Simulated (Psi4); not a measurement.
**MP3/cc-pVDZ run of C3H10Si (SMILES C[SiH](C)C)**

Aim: the vertical ionisation energy of C3H10Si at MP3/cc-pVDZ, from 2 runs. 

Program for the calculation: Psi4 1.11.

2 further runs of the same task are left out: 2 set aside as unsound or not needed.

## Step 1: Starting point

The species is C3H10Si (14 atoms), meant as a singlet with charge 0. SMILES: `C[SiH](C)C`. Geometry: relaxed at PBE0-D4/def2-TZVP.

Bond lengths: C1–Si2 1.874 Å, Si2–C3 1.874 Å, Si2–C4 1.874 Å, C1–H5 1.093 Å, C1–H6 1.093 Å, C1–H7 1.094 Å, Si2–H8 1.494 Å, C3–H9 1.094 Å, C3–H10 1.093 Å, C3–H11 1.093 Å, C4–H12 1.093 Å, C4–H13 1.094 Å, C4–H14 1.093 Å. Some angles: C1–Si2–C3 110.3°, C1–Si2–C4 110.3°, C3–Si2–C4 110.3°, C1–Si2–H8 108.6°, C3–Si2–H8 108.6°, C4–Si2–H8 108.6°, Si2–C1–H5 111.2°, Si2–C1–H6 111.1°, Si2–C1–H7 110.9°, Si2–C3–H9 110.9°.

## Step 2: A single-point energy at MP3/cc-pVDZ

c3h10si.xyz

```xyz
14
C3H10Si
C     -0.956800     1.082600    -1.038400
Si    -0.338800    -0.014600     0.348900
C      1.239400     0.684100     1.077800
C     -0.051300    -1.756700    -0.277600
H     -1.888100     0.697200    -1.460900
H     -1.145900     2.098700    -0.683100
H     -0.221600     1.141300    -1.845900
H     -1.379500    -0.059300     1.420400
H      2.029000     0.733500     0.322800
H      1.601800     0.063500     1.901200
H      1.081800     1.694100     1.464300
H     -0.968800    -2.184000    -0.689800
H      0.706900    -1.767300    -1.065700
H      0.291900    -2.413100     0.526000
```

c3h10si_ase.py

```python
import numpy as np
from ase.calculators.psi4 import Psi4
from ase.io import read

atoms = read('c3h10si.xyz')
calc = Psi4(atoms=atoms, method='mp3', basis='cc-pVDZ', memory='1600MB', num_threads=1, charge=0, multiplicity=1, label='calc', reference='rhf')
calc.psi4.set_options({'puream': True, 'e_convergence': 1e-09, 'd_convergence': 1e-08, 'scf_type': 'pk', 'num_frozen_docc': 8, 'mp_type': 'conv'})
atoms.calc = calc

print(f'energy: {atoms.get_potential_energy():.6f} eV')
```

Launch:

```sh
$ python c3h10si_ase.py
```

calc.dat:

```text
=> Loading Basis Set <=

    Name: CC-PVDZ
    Role: ORBITAL
    Keyword: BASIS

         ---------------------------------------------------------
                                   SCF
                              RHF Reference
                        1 Threads,   1525 MiB Core
         ---------------------------------------------------------

  ==> Geometry <==

    Molecular point group: c1
    Full point group: C1

    Geometry (in Angstrom), charge = 0, multiplicity = 1:

       Center              X                  Y                   Z               Mass
    ------------   -----------------  -----------------  -----------------  -----------------
         C           -0.867749621635     1.086432644041    -1.130104371323    12.000000000000
         SI          -0.249749621635    -0.010767355959     0.257195628677    27.976926534650
         C            1.328450378365     0.687932644041     0.986095628677    12.000000000000
         C            0.037750378365    -1.752867355959    -0.369304371323    12.000000000000
         H           -1.799049621635     0.701032644041    -1.552604371323     1.007825032230
         H           -1.056849621635     2.102532644041    -0.774804371323     1.007825032230
         H           -0.132549621635     1.145132644041    -1.937604371323     1.007825032230
         H           -1.290449621635    -0.055467355959     1.328695628677     1.007825032230
         H            2.118050378365     0.737332644041     0.231095628677     1.007825032230
         H            1.690850378365     0.067332644041     1.809495628677     1.007825032230
         H            1.170850378365     1.697932644041     1.372595628677     1.007825032230
         H           -0.879749621635    -2.180167355959    -0.781504371323     1.007825032230
         H            0.795950378365    -1.763467355959    -1.157404371323     1.007825032230
         H            0.380950378365    -2.409267355959     0.434295628677     1.007825032230

  Running in c1 symmetry.

  Rotational constants: A =      0.17776  B =      0.17776  C =      0.10499 [cm^-1]
  Rotational constants: A =   5328.98447  B =   5328.96728  C =   3147.46440 [MHz]
  Nuclear repulsion =  175.332631854346999

  Charge       = 0
  Multiplicity = 1
  Electrons    = 42
  Nalpha       = 21
  Nbeta        = 21

  ==> Algorithm <==

  SCF Algorithm Type is PK.
  DIIS enabled.
  MOM disabled.
  Fractional occupation disabled.
  Guess Type is SAD.
  Energy threshold   = 1.00e-09
  Density threshold  = 1.00e-08
  Integral threshold = 1.00e-12

  ==> Primary Basis <==

  Basis Set: CC-PVDZ
    Blend: CC-PVDZ
    Number of shells: 56
    Number of basis functions: 110
    Number of Cartesian functions: 114
    Spherical Harmonics?: true
    Max angular momentum: 2

  ==> Integral Setup <==

  Using in-core PK algorithm.
   Calculation information:
      Number of atoms:                  14
      Number of AO shells:              56
      Number of primitives:            166
      Number of atomic orbitals:       114
      Number of basis functions:       110

      Integral cutoff                 1.00e-12
      Number of threads:                 1

  Performing in-core PK
  Using 37277130 doubles for integral storage.
  We computed 1242298 shell quartets total.
  Whereas there are 1274406 unique shell quartets.

  ==> DiskJK: Disk-Based J/K Matrices <==

    J tasked:                  Yes
    K tasked:                  Yes
    wK tasked:                  No
    Memory [MiB]:             1144
    Schwarz Cutoff:          1E-12

  Minimum eigenvalue in the overlap matrix is 4.2435669283E-03.
  Reciprocal condition number of the overlap matrix is 7.7556368135E-04.
    Using symmetric orthogonalization.

  ==> Pre-Iterations <==

  SCF Guess: Superposition of Atomic Densities via on-the-fly atomic UHF (no occupation information).

   -------------------------
    Irrep   Nso     Nmo
   -------------------------
     A        110     110
   -------------------------
    Total     110     110
   -------------------------

  ==> Iterations <==

                        Total Energy        Delta E     RMS |[F,P]|

   @RHF iter SAD:  -407.55399933674312   -4.07554e+02   0.00000e+00
   @RHF iter   1:  -408.22126401237483   -6.67265e-01   4.59080e-03 ADIIS/DIIS
   @RHF iter   2:  -408.36201044900645   -1.40746e-01   1.89155e-03 ADIIS/DIIS
   @RHF iter   3:  -408.38599510617524   -2.39847e-02   3.44965e-04 ADIIS/DIIS
   @RHF iter   4:  -408.38779925671446   -1.80415e-03   4.18921e-05 DIIS
   @RHF iter   5:  -408.38782255374804   -2.32970e-05   8.10839e-06 DIIS
   @RHF iter   6:  -408.38782336480000   -8.11052e-07   1.13550e-06 DIIS
   @RHF iter   7:  -408.38782338523282   -2.04328e-08   1.59568e-07 DIIS
   @RHF iter   8:  -408.38782338557155   -3.38730e-10   3.59037e-08 DIIS
   @RHF iter   9:  -408.38782338558798   -1.64277e-11   7.41324e-09 DIIS
  Energy and wave function converged.

  ==> Post-Iterations <==

    Orbital Energies [Eh]
    ---------------------

    Doubly Occupied:

       1A    -68.756462     2A    -11.204242     3A    -11.204238
       4A    -11.204228     5A     -6.106536     6A     -4.212517
       7A     -4.212420     8A     -4.212420     9A     -0.966512
      10A     -0.922819    11A     -0.922806    12A     -0.646442
      13A     -0.572134    14A     -0.559467    15A     -0.559450
      16A     -0.539077    17A     -0.539059    18A     -0.527955
      19A     -0.436236    20A     -0.428648    21A     -0.428625

    Virtual:

      22A      0.169796    23A      0.200531    24A      0.200533
      25A      0.226319    26A      0.246325    27A      0.246330
      28A      0.261936    29A      0.278385    30A      0.278418
      31A      0.289329    32A      0.289376    33A      0.302655
      34A      0.326101    35A      0.493845    36A      0.493859
      37A      0.499284    38A      0.549215    39A      0.549224
      40A      0.596983    41A      0.674372    42A      0.674398
      43A      0.680904    44A      0.731162    45A      0.732511
      46A      0.732535    47A      0.766687    48A      0.766713
      49A      0.770726    50A      0.841857    51A      0.875085
      52A      0.893601    53A      0.893616    54A      0.916655
      55A      0.916662    56A      0.921709    57A      0.954019
      58A      0.978403    59A      0.978411    60A      1.116392
      61A      1.116411    62A      1.147748    63A      1.209580
      64A      1.254644    65A      1.254677    66A      1.392466
      67A      1.392477    68A      1.427900    69A      1.427969
      70A      1.438730    71A      1.524713    72A      1.690459
      73A      1.690469    74A      1.690864    75A      1.766942
      76A      1.766974    77A      1.861466    78A      1.874679
      79A      1.874685    80A      1.924643    81A      1.928449
      82A      1.928456    83A      1.945557    84A      1.961043
      85A      1.961100    86A      1.985101    87A      2.001138
      88A      2.020566    89A      2.020612    90A      2.175159
      91A      2.175226    92A      2.244792    93A      2.270614
      94A      2.270653    95A      2.299533    96A      2.409155
      97A      2.409170    98A      2.436607    99A      2.472696
     100A      2.472742   101A      2.520762   102A      2.750551
     103A      2.767847   104A      2.767878   105A      2.810536
     106A      2.810603   107A      2.812618   108A      2.821325
     109A      2.871649   110A      2.871692

    Final Occupation by Irrep:
              A
    DOCC [    21 ]
    NA   [    21 ]
    NB   [    21 ]

  @RHF Final Energy:  -408.38782338558798

   => Energetics <=

    Nuclear Repulsion Energy =            175.3326318543469995
    One-Electron Energy =                -909.1163297808559491
    Two-Electron Energy =                 325.3958745409209428
    Total Energy =                       -408.3878233855879785

Computation Completed

Properties will be evaluated at   0.000000,   0.000000,   0.000000 [a0]

Properties computed using the SCF density matrix

 Multipole Moments:

 ------------------------------------------------------------------------------------
     Multipole            Electronic (a.u.)      Nuclear  (a.u.)        Total (a.u.)
 ------------------------------------------------------------------------------------

 L = 1.  Multiply by 2.5417464519 to convert [e a0] to [Debye]
 Dipole X            :         -0.7742804            0.9301532            0.1558728
 Dipole Y            :         -0.0334675            0.0400075            0.0065399
 Dipole Z            :          0.7975419           -0.9578712           -0.1603293
 Magnitude           :                                                    0.2237065

 ------------------------------------------------------------------------------------

	total time  =          7 seconds =       0.12 minutes
 MINTS: Wrapper to libmints.

   Calculation information:
      Number of threads:                 1
      Number of atoms:                  14
      Number of AO shells:              56
      Number of SO shells:              56
      Number of primitives:            166
      Number of atomic orbitals:       114
      Number of basis functions:       110

      Number of irreps:                  1
      Integral cutoff                 1.00e-12
      Number of functions per irrep: [ 110 ]

 OEINTS: Overlap, kinetic, potential, dipole, and quadrupole integrals
         stored in file 35.

      Computing two-electron integrals...done
      Computed 17673562 non-zero two-electron integrals.
        Stored in file 33.

  Module OCC Options:
  ----------------------------------------------------------------------------
  ACTIVE                        => (empty)
  BASIS_RELATIVISTIC            => (empty)
  BENCH                         => (empty)
  CACHELEVEL                    => (empty)
  CCL_ENERGY                    => (empty)
  CC_MAXITER                    => (empty)
  CC_TYPE                       => (empty)
  CEPA_OS_SCALE                 => (empty)
  CEPA_SOS_SCALE                => (empty)
  CEPA_SS_SCALE                 => (empty)
  CEPA_TYPE                     => (empty)
  CI_TYPE                       => (empty)
  CUBEPROP_BASIS_FUNCTIONS      => (empty)
  CUBEPROP_FILEPATH             => (empty)
  CUBEPROP_ISOCONTOUR_THRESHOLD => (empty)
  CUBEPROP_ORBITALS             => (empty)
  CUBEPROP_TASKS                => (empty)
  CUBIC_BASIS_TOLERANCE         => (empty)
  CUBIC_BLOCK_MAX_POINTS        => (empty)
  CUBIC_GRID_OVERAGE            => (empty)
  CUBIC_GRID_SPACING            => (empty)
  CUTOFF                        => (empty)
  DDX                           => (empty)
  DEBUG                         => (empty)
  DERTYPE                       => (empty)
  DF_BASIS_CC                   => (empty)
  DIE_IF_NOT_CONVERGED          => (empty)
  DIIS_MAX_VECS                 => (empty)
  DIIS_MIN_VECS                 => (empty)
  DKH_ORDER                     => (empty)
  DOCC                          => (empty)
  DO_DIIS                       => (empty)
  DO_LEVEL_SHIFT                => (empty)
  DO_SCS                        => (empty)
  DO_SOS                        => (empty)
  E3_SCALE                      => (empty)
  EA_POLES                      => (empty)
  EKT_EA                        => (empty)
  EKT_IP                        => (empty)
  EP_EA_POLES                   => (empty)
  EP_IP_POLES                   => (empty)
  EP_MAXITER                    => (empty)
  EXTERNAL_POTENTIAL_SYMMETRY   => (empty)
  E_CONVERGENCE                 => 1e-09           !
  FREEZE_CORE                   => (empty)
  FREEZE_CORE_POLICY            => (empty)
  FROZEN_DOCC                   => (empty)
  FROZEN_UOCC                   => (empty)
  INTEGRAL_PACKAGE              => (empty)
  IP_POLES                      => (empty)
  LEVEL_SHIFT                   => (empty)
  LITERAL_CFOUR                 => (empty)
  LS_THC_BASIS_TOLERANCE        => (empty)
  LS_THC_DF                     => (empty)
  LS_THC_PRUNING_SCHEME         => (empty)
  LS_THC_RADIAL_POINTS          => (empty)
  LS_THC_SPHERICAL_POINTS       => (empty)
  LS_THC_S_EPSILON              => (empty)
  LS_THC_WEIGHTS_TOLERANCE      => (empty)
  MAT_NUM_COLUMN_PRINT          => (empty)
  MAX_MOGRAD_CONVERGENCE        => (empty)
  MAX_RADIAL_MOMENT             => (empty)
  MBIS_D_CONVERGENCE            => (empty)
  MBIS_MAXITER                  => (empty)
  MBIS_PRUNING_SCHEME           => (empty)
  MBIS_RADIAL_POINTS            => (empty)
  MBIS_SPHERICAL_POINTS         => (empty)
  MOGRAD_DAMPING                => (empty)
  MOLDEN_WITH_VIRTUAL           => (empty)
  MO_MAXITER                    => (empty)
  MO_READ                       => (empty)
  MO_STEP_MAX                   => (empty)
  MO_WRITE                      => (empty)
  MP2_OS_SCALE                  => (empty)
  MP2_SOS_SCALE                 => (empty)
  MP2_SOS_SCALE2                => (empty)
  MP2_SS_SCALE                  => (empty)
  MP2_TYPE                      => (empty)
  MP_TYPE                       => CONV            !
  NAT_ORBS                      => (empty)
  NUM_FROZEN_DOCC               => 8               !
  NUM_FROZEN_UOCC               => (empty)
  NUM_GPUS                      => (empty)
  OCC_ORBS_PRINT                => (empty)
  OEPROP                        => (empty)
  OPT_METHOD                    => (empty)
  ORBITAL_OPTIMIZER_PACKAGE     => (empty)
  ORB_OPT                       => FALSE           !
  ORB_RESP_SOLVER               => (empty)
  ORTH_TYPE                     => (empty)
  OS_SCALE                      => (empty)
  PARENT_SYMMETRY               => (empty)
  PCG_BETA_TYPE                 => (empty)
  PCG_CONVERGENCE               => (empty)
  PCG_MAXITER                   => (empty)
  PCM                           => (empty)
  PE                            => (empty)
  PRINT                         => (empty)
  PRINT_NOONS                   => (empty)
  PROPERTIES                    => (empty)
  PROPERTIES_ORIGIN             => (empty)
  PUREAM                        => TRUE            !
  QC_MODULE                     => (empty)
  RAS1                          => (empty)
  RAS2                          => (empty)
  RAS3                          => (empty)
  RAS4                          => (empty)
  RELATIVISTIC                  => (empty)
  RELAXED                       => (empty)
  REMP_A                        => (empty)
  RESTRICTED_DOCC               => (empty)
  RESTRICTED_UOCC               => (empty)
  RMS_MOGRAD_CONVERGENCE        => (empty)
  R_CONVERGENCE                 => (empty)
  SCF_TYPE                      => PK              !
  SCREENING                     => (empty)
  SCS_TYPE                      => (empty)
  SOCC                          => (empty)
  SOS_TYPE                      => (empty)
  SPIN_SCALE_TYPE               => NONE            !
  SS_SCALE                      => (empty)
  SYMMETRIZE                    => (empty)
  TPDM_ABCD_TYPE                => (empty)
  WFN                           => (empty)
  WFN_TYPE                      => OMP3            !
  WRITER_FILE_LABEL             => (empty)
  ZORA_BASIS_TOLERANCE          => (empty)
  ZORA_NR_DEBUG                 => (empty)
  ZORA_PRUNING_SCHEME           => (empty)
  ZORA_RADIAL_POINTS            => (empty)
  ZORA_SPHERICAL_POINTS         => (empty)

 ==============================================================================
 ==============================================================================
 ==============================================================================

                             MP3

 ==============================================================================
 ==============================================================================
 ==============================================================================

	MO spaces per irreps...

	IRREP   FC    OCC   VIR  FV
	==============================
	   A     8    13    89    0
	==============================

	Computing MP2 energy using SCF MOs (Canonical MP2)...
	==============================================================================
	Nuclear Repulsion Energy (a.u.)    :   175.33263185434700
	SCF Energy (a.u.)                  :  -408.38782338558798
	REF Energy (a.u.)                  :  -408.38782338558798
	Alpha-Alpha Contribution (a.u.)    :    -0.05805502835230
	Alpha-Beta Contribution (a.u.)     :    -0.43023673491616
	Beta-Beta Contribution (a.u.)      :    -0.05805502835230
	Scaled_SS Correlation Energy (a.u.):    -0.03870335223486
	Scaled_OS Correlation Energy (a.u.):    -0.51628408189940
	SCS-MP2 Total Energy (a.u.)        :  -408.94281081972224
	SOS-MP2 Total Energy (a.u.)        :  -408.94713114097897
	SCSN-MP2 Total Energy (a.u.)       :  -408.59217708538807
	SCS-MP2-VDW Total Energy (a.u.)    :  -408.99658143463301
	SOS-PI-MP2 Total Energy (a.u.)     :  -408.99015481447060
	MP2 Correlation Energy (a.u.)      :    -0.54634679162076
	MP2 Total Energy (a.u.)            :  -408.93417017720873
	==============================================================================

	Computing MP3 energy using SCF MOs (Canonical MP3)...
	==============================================================================
	Nuclear Repulsion Energy (a.u.)    :   175.33263185434700
	SCF Energy (a.u.)                  :  -408.38782338558798
	REF Energy (a.u.)                  :  -408.38782338558798
	Alpha-Alpha Contribution (a.u.)    :    -0.05788928768143
	Alpha-Beta Contribution (a.u.)     :    -0.48932659896193
	Beta-Beta Contribution (a.u.)      :    -0.05788928768143
	MP2.5 Correlation Energy (a.u.)    :    -0.57572598297276
	MP2.5 Total Energy (a.u.)          :  -408.96354936856073
	SCS-MP3 Total Energy (a.u.)        :  -408.95750041539827
	3rd Order Energy (a.u.)            :    -0.05875838270401
	MP3 Correlation Energy (a.u.)      :    -0.60510517432478
	MP3 Total Energy (a.u.)            :  -408.99292855991274
	==============================================================================

	total time  =          7 seconds =       0.12 minutes
```

Standard output:

```text
energy: -11129.264460 eV
```

It took 21 s on 1 thread of Intel Xeon Platinum 8559C (Emerald Rapids), shared host; peak memory 1.2 GiB.

(Part 1 of 2 ends here.)
